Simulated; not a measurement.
# Li3Si5P: a trial structure relaxed, part 3 of 4

The task: take a trial cell of Li3Si5P to zero force and stress.

DFT PBE, scalar-relativistic, plane waves, PAW. The steps go on from the part before.

### Step 4. Another rough relaxation

The end of the coarse run is made exact in the group found at a tolerance of 0.06 Å and reduced to its primitive cell.

The input, input.yaml:

```yaml
crystal:
  lattice:
    - [7.4330026487, 0.0, 0.0]
    - [-3.7165013244, 6.4371691202, 0.0]
    - [0.0, 0.0, 4.4427309883]
  atoms:
    - { symbol: Li, position: [0.3333333333, 0.6666666667, 0.0] }
    - { symbol: Li, position: [0.6666666667, 0.3333333333, 0.0] }
    - { symbol: Li, position: [0.0, 0.0, 0.5] }
    - { symbol: Si, position: [0.5, 0.0, 0.0] }
    - { symbol: Si, position: [0.0, 0.5, 0.0] }
    - { symbol: Si, position: [0.5, 0.5, 0.0] }
    - { symbol: Si, position: [0.3333333333, 0.6666666667, 0.5] }
    - { symbol: Si, position: [0.6666666667, 0.3333333333, 0.5] }
    - { symbol: P, position: [0.0, 0.0, 0.0] }
basis:
  ecutwfc: 420
kpoints:
  mp_grid: { grid: [3, 3, 4] }
hamiltonian:
  xc: pbe
scf:
  occupations: { method: gaussian, width: 0.1 }
  lower_state_search: "off"
output:
  forces: true
  stress: true
  eigenvalues: true
relax:
  adjacent_minimum: "off"
  f_tol: 0.04
  max_steps: 70
  cell: { stress_tol: 0.4 }
```

Run with:

```
$ dft run input.yaml --threads 1 --pin off --max-ram 2048MiB --backend cpu --events-out ev --progress --plain --runs-dir out
```

Log:

```text
Warning: RAYON_NUM_THREADS=1 ignored (pool sized by the plan → 1); use --threads N
Engine: dft, aarch64-unknown-linux-gnu
Pseudopotentials: kind: paw
Pseudopotential: Li, paw, valence charge 3, recommended cutoff 420 eV (normal), Li.paw
Pseudopotential: Si, paw, valence charge 4, recommended cutoff 420 eV (normal), Si.paw
Pseudopotential: P, paw, valence charge 5, recommended cutoff 420 eV (normal), P.paw
Functional definition: PBE
  parameter kappa = 0.804
  parameter beta = 0.06672455060314922
  exchange = pbe_x(kappa = kappa, mu = beta*pi^2/3)
  correlation = pbe_c(beta = beta)
Crystal: 9 atoms, lattice volume = 212.574 Å³
Basis set: ecut = 420 eV, 4179 PW (Γ), exchange–correlation on 100×100×60 points (8 copies of the dense FFT grid, shifted against one another)
Bands: 26, of which v1, the nominal top of the filled ones, is band 17 counted from 1 (16 counted from 0)
Symmetry: 24 space group operations
Space group: P6/mmm (ITA 191), of the structure as read, at distance tolerance 6.0e-5 Å
k-points: 9 of 36
Non-local potential: Li, projectors of the file, l = 0: 3, l = 1: 2, l = 2: 1
Non-local potential: Si, projectors of the file, l = 0: 2, l = 1: 2, l = 2: 2
Non-local potential: P, projectors of the file, l = 0: 2, l = 1: 2, l = 2: 2
PAW form: soft (Blöchl's): semilocal exchange-correlation on the pseudo side does not see the compensation charge
PAW one-centre angular grid: Li, 110 points (default); XC on 64 Gauss nodes
PAW one-centre angular grid: Si, 110 points (default); XC on 64 Gauss nodes
PAW one-centre angular grid: P, 110 points (default); XC on 64 Gauss nodes
Initial density: superposition of atomic densities (neutral atoms: chi_scale 0, normalization atom), corrected by the library's trained network
Initial wavefunctions: pseudopotential atomic-orbital guess
Functional: x = pbe(κ = 0.804, μ = 0.2195149727645171), c = pbe(β = 0.06672455060314922)
SCF iter   1: F=—  HF=-4538.736435 eV  |F-HF|=—  |Δ(HF+E_count)|=         —  Δρ=4.70e-3  dr2=1.82e-1  ethr=1.77e-3  ⟨swp⟩=8.1  Hψ=1342  notcnv=0
preconditioner: auto → Resta (q_TF=auto, 2.010 Å⁻¹)  ε∞=6.2  [insulator: Δε(μ)=0.118 eV  Ē_g=5.898 eV  σ=0.100 eV  W_gap=0.56  n_scr=32 (ndim 8)  ℏωp=13.5 eV  f_vac=0.000  D(μ)=4.77/eV (n_scr^D=32)  ε∞_Penn≈6.2]
SCF iter   2: F=—  HF=-4538.710376 eV  |F-HF|=—  |Δ(HF+E_count)|=   2.61e-2  Δρ=2.28e-3  dr2=4.16e-2  ethr=5.35e-4  ⟨swp⟩=1.7  Hψ=317  notcnv=0  defer=1
preconditioner: auto → Kerker (q_TF=auto, 2.010 Å⁻¹)  [metal: Δε(μ)=0.082 eV  Ē_g=5.889 eV  σ=0.100 eV  W_gap=0.44  n_scr=32 (ndim 8)  ℏωp=13.5 eV  f_vac=0.000  D(μ)=5.89/eV (n_scr^D=44)]
SCF iter   3: F=—  HF=-4538.703444 eV  |F-HF|=—  |Δ(HF+E_count)|=   6.93e-3  Δρ=4.30e-4  dr2=8.18e-4  ethr=1.22e-4  ⟨swp⟩=2.1  Hψ=292  notcnv=0  defer=1
SCF iter   4: F=—  HF=-4538.703551 eV  |F-HF|=—  |Δ(HF+E_count)|=   1.07e-4  Δρ=1.47e-4  dr2=1.30e-4  ethr=2.41e-6  ⟨swp⟩=2.0  Hψ=349  notcnv=0  defer=1
SCF iter   5: F=—  HF=-4538.703572 eV  |F-HF|=—  |Δ(HF+E_count)|=   2.04e-5  Δρ=4.77e-5  dr2=1.12e-5  ethr=3.82e-7  ⟨swp⟩=2.4  Hψ=327  notcnv=0  defer=1
SCF iter   6: F=—  HF=-4538.703748 eV  |F-HF|=—  |Δ(HF+E_count)|=   1.76e-4  Δρ=1.07e-5  dr2=5.90e-7  ethr=3.31e-8  ⟨swp⟩=2.0  Hψ=357  notcnv=0  defer=1
SCF iter   7: F=—  HF=-4538.703748 eV  |F-HF|=—  |Δ(HF+E_count)|=   3.15e-7  Δρ=3.82e-6  dr2=1.16e-7  ethr=2.94e-10  ⟨swp⟩=11.6  Hψ=1252  notcnv=0
SCF iter   8: F=-4538.703748 eV  HF=-4538.703748 eV  |F-HF|=4.67e-9  |Δ(HF+E_count)|=   4.52e-8  Δρ=1.26e-6  dr2=9.21e-9  ethr=2.94e-10  ⟨swp⟩=4.2  Hψ=667  notcnv=0
SCF 1 converged in 8 iterations: F = -4538.703748 eV  dr2 = 9.21e-9
relax step   1: F+E_penalty+E_count = -4538.70374813 eV  Δ(F+E_penalty+E_count) = +0.000e0 eV  max|allowed force component| = 2.994e-17 eV/Å  Δτ_max = 0.0000 Å  P = -0.803 GPa  Ω = 212.574 Å³  (8 SCF iters, dr2 threshold 1.00e-7 eV, accepted)
Crystal: 9 atoms, lattice volume = 209.776 Å³
Basis set: ecut = 420 eV, 4119 PW (Γ), exchange–correlation on 100×100×60 points (8 copies of the dense FFT grid, shifted against one another)
Initial density: handed on by an earlier stage of this run
Initial wavefunctions: those handed on with the density
iter 1 solved again at ethr=4.91e-6 eV; its pass at ethr=3.10e-3 eV (dr2=1.67e-3 eV) is discarded
SCF iter   1: F=—  HF=-4538.717712 eV  |F-HF|=—  |Δ(HF+E_count)|=         —  Δρ=6.31e-4  dr2=1.80e-3  ethr=4.91e-6  ⟨swp⟩=2.2  Hψ=1300  notcnv=0
preconditioner: auto → Kerker (q_TF=auto, 2.015 Å⁻¹)  [metal: Δε(μ)=0.032 eV  Ē_g=5.929 eV  σ=0.100 eV  W_gap=0.18  n_scr=32 (ndim 8)  ℏωp=13.6 eV  f_vac=0.000  D(μ)=6.74/eV (n_scr^D=44)]
SCF iter   2: F=—  HF=-4538.717308 eV  |F-HF|=—  |Δ(HF+E_count)|=   4.04e-4  Δρ=3.75e-4  dr2=7.02e-4  ethr=4.91e-6  ⟨swp⟩=1.0  Hψ=234  notcnv=0
SCF iter   3: F=—  HF=-4538.717251 eV  |F-HF|=—  |Δ(HF+E_count)|=   5.78e-5  Δρ=7.91e-5  dr2=1.94e-5  ethr=2.06e-6  ⟨swp⟩=2.0  Hψ=344  notcnv=0
SCF iter   4: F=—  HF=-4538.717261 eV  |F-HF|=—  |Δ(HF+E_count)|=   1.05e-5  Δρ=1.75e-5  dr2=1.44e-6  ethr=5.71e-8  ⟨swp⟩=2.7  Hψ=381  notcnv=0
iter 5 did not close the SCF: its close was put off for the readings that it lacked (scf_convergence_deferred on its scf_iter line)
SCF iter   5: F=-4538.717263 eV  HF=-4538.717263 eV  |F-HF|=1.83e-7  |Δ(HF+E_count)|=   1.45e-6  Δρ=6.54e-6  dr2=2.11e-7  ethr=4.25e-9  ⟨swp⟩=2.3  Hψ=360  notcnv=0
SCF iter   6: F=-4538.717263 eV  HF=-4538.717263 eV  |F-HF|=1.06e-8  |Δ(HF+E_count)|=   2.26e-7  Δρ=2.01e-6  dr2=2.71e-8  ethr=6.21e-10  ⟨swp⟩=4.2  Hψ=1044  notcnv=0
SCF 2 converged in 6 iterations: F = -4538.717263 eV  dr2 = 2.71e-8
relax step   2: F+E_penalty+E_count = -4538.71726293 eV  Δ(F+E_penalty+E_count) = -1.351e-2 eV  max|allowed force component| = 8.327e-17 eV/Å  Δτ_max = 0.0000 Å  P = -0.459 GPa  Ω = 209.776 Å³  energy of the carried Pulay correction = +1.497e-4 eV  (6 SCF iters, dr2 threshold 9.00e-7 eV, accepted)
Crystal: 9 atoms, lattice volume = 205.772 Å³
Basis set: ecut = 420 eV, 4059 PW (Γ), exchange–correlation on 100×100×60 points (8 copies of the dense FFT grid, shifted against one another)
iter 1 solved again at ethr=9.76e-6 eV; its pass at ethr=3.10e-3 eV (dr2=3.32e-3 eV) is discarded
SCF iter   1: F=—  HF=-4538.724187 eV  |F-HF|=—  |Δ(HF+E_count)|=         —  Δρ=8.33e-4  dr2=3.40e-3  ethr=9.76e-6  ⟨swp⟩=2.0  Hψ=1300  notcnv=0
preconditioner: auto → Kerker (q_TF=auto, 2.021 Å⁻¹)  [metal: Δε(μ)=0.020 eV  Ē_g=5.993 eV  σ=0.100 eV  W_gap=0.11  n_scr=32 (ndim 8)  ℏωp=13.7 eV  f_vac=0.000  D(μ)=6.45/eV (n_scr^D=44)]
SCF iter   2: F=—  HF=-4538.723436 eV  |F-HF|=—  |Δ(HF+E_count)|=   7.51e-4  Δρ=5.03e-4  dr2=1.36e-3  ethr=9.76e-6  ⟨swp⟩=1.0  Hψ=234  notcnv=0
SCF iter   3: F=—  HF=-4538.723031 eV  |F-HF|=—  |Δ(HF+E_count)|=   4.06e-4  Δρ=1.16e-4  dr2=3.84e-5  ethr=3.99e-6  ⟨swp⟩=2.0  Hψ=340  notcnv=0
SCF iter   4: F=—  HF=-4538.723187 eV  |F-HF|=—  |Δ(HF+E_count)|=   1.57e-4  Δρ=2.73e-5  dr2=4.18e-6  ethr=1.13e-7  ⟨swp⟩=2.6  Hψ=378  notcnv=0
iter 5 did not close the SCF: its close was put off for the readings that it lacked (scf_convergence_deferred on its scf_iter line)
SCF iter   5: F=-4538.723190 eV  HF=-4538.723190 eV  |F-HF|=3.84e-7  |Δ(HF+E_count)|=   2.87e-6  Δρ=1.01e-5  dr2=4.89e-7  ethr=1.23e-8  ⟨swp⟩=2.2  Hψ=355  notcnv=0
SCF iter   6: F=-4538.723191 eV  HF=-4538.723191 eV  |F-HF|=1.17e-8  |Δ(HF+E_count)|=   4.84e-7  Δρ=2.70e-6  dr2=4.88e-8  ethr=1.44e-9  ⟨swp⟩=5.2  Hψ=1130  notcnv=0
SCF 3 converged in 6 iterations: F = -4538.723191 eV  dr2 = 4.88e-8
relax step   3: F+E_penalty+E_count = -4538.72319057 eV  Δ(F+E_penalty+E_count) = -5.928e-3 eV  max|allowed force component| = 6.553e-17 eV/Å  Δτ_max = 0.0000 Å  P = +0.035 GPa  Ω = 205.772 Å³  energy of the carried Pulay correction = +3.669e-4 eV  (6 SCF iters, dr2 threshold 9.00e-7 eV, accepted)
Initial wavefunctions: pseudopotential atomic-orbital guess (no wavefunctions were taken with the density)
iter 1 solved again at ethr=6.43e-7 eV; its pass at ethr=3.10e-3 eV (dr2=2.19e-4 eV) is discarded
SCF iter   1: F=—  HF=-4538.722744 eV  |F-HF|=—  |Δ(HF+E_count)|=         —  Δρ=1.10e-5  dr2=7.95e-8  ethr=6.43e-7  ⟨swp⟩=3.1  Hψ=1939  notcnv=0
eigensolver tolerance schedule: the retry pair's looser diagonalisation over-reported the residual by 2749.13 of it (diagonalisation noise at 1.33 of the residual, at the tolerance the schedule requests for it); recorded, not acted on — ethr = c·dr2/N_el stays at c = 1.0e-1
preconditioner: auto → Kerker (q_TF=auto, 2.021 Å⁻¹)  [metal: Δε(μ)=0.018 eV  Ē_g=5.989 eV  σ=0.100 eV  W_gap=0.10  n_scr=32 (ndim 8)  ℏωp=13.7 eV  f_vac=0.000  D(μ)=6.48/eV (n_scr^D=44)]
SCF iter   2: F=—  HF=-4538.722875 eV  |F-HF|=—  |Δ(HF+E_count)|=   1.31e-4  Δρ=5.89e-6  dr2=3.37e-8  ethr=2.34e-10  ⟨swp⟩=3.6  Hψ=492  notcnv=0
SCF iter   3: F=—  HF=-4538.722875 eV  |F-HF|=—  |Δ(HF+E_count)|=   1.72e-7  Δρ=1.49e-6  dr2=1.20e-8  ethr=9.92e-11  ⟨swp⟩=2.0  Hψ=371  notcnv=0
iter 4 did not close the SCF: its close was put off for the readings that it lacked (scf_convergence_deferred on its scf_iter line)
SCF iter   4: F=-4538.722875 eV  HF=-4538.722875 eV  |F-HF|=1.46e-9  |Δ(HF+E_count)|=   5.39e-9  Δρ=9.82e-7  dr2=2.79e-9  ethr=3.52e-11  ⟨swp⟩=2.1  Hψ=333  notcnv=0
iter 5 did not close the SCF: its close was put off for the readings that it lacked (scf_convergence_deferred on its scf_iter line)
SCF iter   5: F=-4538.722875 eV  HF=-4538.722875 eV  |F-HF|=3.55e-11  |Δ(HF+E_count)|=   2.60e-9  Δρ=2.99e-7  dr2=1.89e-10  ethr=8.22e-12  ⟨swp⟩=2.0  Hψ=348  notcnv=0
SCF iter   6: F=-4538.722875 eV  HF=-4538.722875 eV  |F-HF|=4.55e-12  |Δ(HF+E_count)|=  1.06e-10  Δρ=9.89e-8  dr2=1.89e-11  ethr=1.00e-12  ⟨swp⟩=4.2  Hψ=949  notcnv=0
SCF 4 converged in 6 iterations: F = -4538.722875 eV  dr2 = 1.89e-11
relax step   4: F+E_penalty+E_count = -4538.72287519 eV  Δ(F+E_penalty+E_count) = +3.154e-4 eV  max|allowed force component| = 3.649e-17 eV/Å  Δτ_max = 0.0000 Å  P = +0.032 GPa  Ω = 205.772 Å³  stress off target by 7.35e-2 GPa  SCF on the basis re-selected at this cell (its energy is not comparable with the rows above)  (6 SCF iters)
basis re-selected at this cell: Δ(F+E_penalty+E_count) = +3.154e-4 eV, ΔP = -0.003 GPa vs the last step (what re-selecting the basis moved, of the pressure what is left beyond the Pulay correction that the steps carried, after the strain that the cell walked since its last selection, with what the two solves' SCF thresholds leave and, on support functions, any second-order correction that the steps lacked; it is no measure of the basis error at this ecutwfc). This SCF's stress stands 7.35e-2 GPa from its target on what of the cell is left free (relax.cell.stress_tol is 4.00e-1 GPa) and its largest allowed force component is 3.65e-17 eV/Å (relax.f_tol is 4.00e-2 eV/Å): within both
SCF converged after 6 iterations
Free energy (F): -4538.722875 eV
Harris-Foulkes:  -4538.722875 eV  (|F-HF|=4.55e-12)
Internal energy: -4538.690492 eV  (E = F + TS)
E sigma→0 (E₀):  -4538.706684 eV
Entropy (-TS):   -0.032383 eV (-3.598 meV/atom)
Fermi energy:    2.752473 eV
--- Per-component energies (eV) ---
  E_band       = -282.584239
  E_kinetic    = 318.288857
  E_local      = -771.896443  (includes V_loc(G=0)·N_el)
  E_nonlocal   = 66.248824
  E_hartree    = 240.234816
  E_xc         = -359.596932
  E_vxc        = -321.928926  (∫ρ·V_xc dr)
  E_paw        = -3192.146779  (= ΣΔE_a)
  E_vpaw       = -53.766249  (= ΣTr[D̂ρ^β])
  E_aug_tail   = 0.000090  (compensation charges beyond the density's cutoff)
  E_ewald      = -839.822924
  E_smearing   = -0.032383  (= −TS)
  E_closure    = 0.000000  (closes the sum)
  Σ components = -4538.722875   (vs F -4538.722875, Δ=0.00e0)
--- Forces (eV/Å), atoms counted from 1 ---
  atom   1  Li    -0.00000000    -0.00000000     0.00000000
  atom   2  Li     0.00000000     0.00000000     0.00000000
  atom   3  Li     0.00000000     0.00000000     0.00000000
  atom   4  Si     0.00000000     0.00000000     0.00000000
  atom   5  Si    -0.00000000     0.00000000     0.00000000
  atom   6  Si     0.00000000    -0.00000000     0.00000000
  atom   7  Si     0.00000000     0.00000000     0.00000000
  atom   8  Si    -0.00000000    -0.00000000     0.00000000
  atom   9  P      0.00000000     0.00000000     0.00000000
  max |Σ_I F_I| component: 4.63e-18 eV/Å
--- Stress (GPa, compression-positive) ---
        0.073529      -0.000000       0.000000
        0.000000       0.073529       0.000000
        0.000000       0.000000      -0.052102
  P = ⅓ Tr σ = 0.0317 GPa (0.317 kbar)
--- Band table (eV; the first three rows and the last of 9) ---
  k-point 0: bands = ["-42.2410", "-42.2398", "-41.7852", "-6.5286", "-5.2118", "-4.2924", "-4.1344", "-4.1344", "-0.7193", "-0.1620", "-0.1620", "0.0075", "1.4607", "2.2264", "2.4315", "2.4315", "3.7247", "3.7364", "3.7364", "4.1810", "4.1810", "5.0516", "5.2625", "5.2625", "6.4716", "6.4716"]
  k-point 1: bands = ["-42.2407", "-42.2395", "-41.7850", "-6.1992", "-5.2155", "-4.1601", "-3.8838", "-3.8838", "-2.9036", "0.1823", "0.1823", "0.1865", "1.4152", "1.4152", "2.0117", "2.6606", "2.6606", "2.7476", "4.5024", "4.5024", "5.1785", "5.4031", "5.4031", "5.8722", "6.4785", "6.4785"]
  k-point 2: bands = ["-42.2405", "-42.2393", "-41.7849", "-5.7072", "-4.9244", "-4.4569", "-4.0006", "-3.5613", "-3.5613", "-0.5873", "0.2825", "0.2825", "0.7152", "0.7152", "2.0275", "2.9573", "2.9573", "3.1396", "3.1396", "5.0275", "5.3185", "5.4222", "5.5670", "5.5670", "7.1457", "7.1457"]
  k-point 8: bands = ["-42.2399", "-42.2399", "-41.7849", "-5.5377", "-4.5255", "-4.5255", "-4.3171", "-4.3171", "-3.5176", "0.0753", "0.6043", "0.6043", "1.4909", "1.4909", "2.1583", "2.2559", "2.6328", "2.6328", "2.9498", "3.5891", "4.2884", "4.2884", "6.5000", "6.5020", "6.5020", "7.0979"]
--- Relaxed structure (3 steps of the walk, 3 accepted, 1 SCFs on fresh bases) ---
  F+E_penalty+E_count = -4538.72287519 eV   max|allowed force component| = 3.649e-17 eV/Å   (the final SCF, on the basis selected at the relaxed cell)
  cell:  # Å, volume = 205.7720 Å³
    - [7.365160318570071, 2.8604252082420737e-11, 0.0]
    - [-3.682580159309807, 6.378415938812469, 0.0]
    - [0.0, 0.0, 4.380173716089345]
  atoms:
    - { symbol: Li, position: [0.33333333333333326, 0.6666666666666667, 0.0] }
    - { symbol: Li, position: [0.6666666666666667, 0.33333333333333326, 0.0] }
    - { symbol: Li, position: [-7.677192332836291e-36, 3.442866227188071e-47, 0.5] }
    - { symbol: Si, position: [0.5, -4.0389678347315804e-28, 0.0] }
    - { symbol: Si, position: [-5.551115123125783e-17, 0.5, 0.0] }
    - { symbol: Si, position: [0.5, 0.49999999999999994, 0.0] }
    - { symbol: Si, position: [0.33333333333333326, 0.6666666666666667, 0.5] }
    - { symbol: Si, position: [0.6666666666666667, 0.33333333333333326, 0.5] }
    - { symbol: P, position: [5.278069728824947e-35, -2.3669705311917972e-46, 0.0] }
```

Wall time 16 s (1 thread of Arm Neoverse V1, shared host); peak memory 0.41 GiB.

Relaxation path:

```
step  E - E(step 1) (eV/cell)  largest force component (eV/Å)  pressure (GPa)  volume (Å³)
   1                   0.0000                          0.0000           -0.80       212.57
   2                  -0.0135                          0.0000           -0.46       209.78
   3                  -0.0194                          0.0000            0.03       205.77
   4                  -0.0191                          0.0000            0.03       205.77
```

Step 1 is the start. Step 4 repeats the geometry before it on a plane-wave basis chosen anew for that cell, so its energy need not be comparable with the rows above.

|  | before | after | change |
| --- | --- | --- | --- |
| a (Å) | 7.433 | 7.365 | -0.9 % |
| b (Å) | 7.433 | 7.365 | -0.9 % |
| c (Å) | 4.443 | 4.380 | -1.4 % |
| volume (Å³/atom) | 23.62 | 22.86 | -3.2 % |
| shortest distance (Å) | 2.146 | 2.126 | -0.9 % |
| space group (0.01 Å) | P6/mmm | P6/mmm | same |

Forces and stress were held to the start's 24 operations: a distortion of lower symmetry was not tested.

(Part 3 of 4 ends here.)
